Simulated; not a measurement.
# Hf3Br: from a guess to a relaxed structure

Where does this trial cell of Hf3Br go when cell and atoms are let free?

Method: DFT PBE, scalar-relativistic, plane waves, PAW.

## (1) The structure to begin with

It takes space group I4/mmm (No. 139, tetragonal). Conventional cell: a = 5.361 Å, b = 5.361 Å, c = 6.290 Å, α = 90.00°, β = 90.00°, γ = 90.00°. Hf (site symmetry mmm) is surrounded by 2 Hf at 2.68 Å and 2 Br at 2.68 Å. Hf (site symmetry 4/mmm) is surrounded by 4 Hf at 2.68 Å. Br (site symmetry 4/mmm) has 4 Hf at 2.68 Å as nearest neighbours.

Structure file:

```
CELL_PARAMETERS angstrom
-2.68027 2.68027 3.14483
2.68027 -2.68027 3.14483
2.68027 2.68027 -3.14483
ATOMIC_POSITIONS crystal
Hf 0.50000 0.00000 0.50000
Hf 0.00000 0.50000 0.50000
Hf 0.00000 0.00000 0.00000
Br 0.50000 0.50000 0.00000
```

The cell is invented: random cell by space group and Wyckoff sites (I4/mmm, No. 139). Its size is a rough estimate.

## (2) Probe: one point on a coarse mesh

File input.yaml:

```yaml
crystal:
  lattice:
    - [-2.68026995, 2.68026995, 3.14483225]
    - [2.68026995, -2.68026995, 3.14483225]
    - [2.68026995, 2.68026995, -3.14483225]
  atoms:
    - { symbol: Hf, position: [0.5, 0.0, 0.5] }
    - { symbol: Hf, position: [0.0, 0.5, 0.5] }
    - { symbol: Hf, position: [0.0, 0.0, 0.0] }
    - { symbol: Br, position: [0.5, 0.5, 0.0] }
basis:
  ecutwfc: 420
kpoints:
  mp_grid: { grid: [4, 4, 4] }
hamiltonian:
  xc: pbe
scf:
  occupations: { method: gaussian, width: 0.1 }
  lower_state_search: "off"
output:
  forces: true
  stress: true
  eigenvalues: true
```

On the command line:

```bash
$ dft run input.yaml --threads 1 --pin off --max-ram 2560MiB --backend cpu --events-out ev --progress --plain --runs-dir out
```

The log of the run, cut to the lines that bear on the results:

```text
Warning: RAYON_NUM_THREADS=1 ignored (pool sized by the plan → 1); use --threads N
[...]
Pseudopotentials: kind: paw
Pseudopotential: Hf, paw, valence charge 26, recommended cutoff 420 eV (normal), Hf.paw
Pseudopotential: Br, paw, valence charge 7, recommended cutoff 420 eV (normal), Br.paw
Functional definition: PBE
[...]
Crystal: 4 atoms, lattice volume = 90.368 Å³
Basis set: ecut = 420 eV, 1755 PW (Γ), exchange–correlation on 72×72×72 points (8 copies of the dense FFT grid, shifted against one another)
Bands: 51, of which v1, the nominal top of the filled ones, is band 43 counted from 1 (42 counted from 0)
Symmetry: 16 space group operations
Space group: I4/mmm (ITA 139), of the structure as read, at distance tolerance 4.5e-5 Å
[...]
SCF converged after 9 iterations
Free energy (F): -49944.018165 eV
[...]
E sigma→0 (E₀):  -49944.009785 eV
Entropy (-TS):   -0.016760 eV (-4.190 meV/atom)
Fermi energy:    17.019419 eV
[...]
--- Forces (eV/Å), atoms counted from 1 ---
  atom   1  Hf     0.00000000     0.00000000     0.00000000
  atom   2  Hf     0.00000000     0.00000000     0.00000000
  atom   3  Hf    -0.00000000     0.00000000     0.00000000
  atom   4  Br     0.00000000     0.00000000    -0.00000000
[...]
--- Stress (GPa, compression-positive) ---
       13.485567       0.000000       0.000000
        0.000000      13.485567       0.000000
        0.000000       0.000000      -6.270584
  P = ⅓ Tr σ = 6.9002 GPa (69.002 kbar)
--- Band table (eV; the first three rows and the last of 13) ---
[...]
```

Run time: 2.9 s. Hardware: 1 thread of Intel Xeon Platinum 8488C (Sapphire Rapids), shared host; peak memory 0.41 GiB.

The probe gives pressure 6.9 GPa, largest force 0.00 eV/Å, gap on this mesh none (metal). A cheap, loose relaxation comes first.

(Continued in part 2 of 3.)
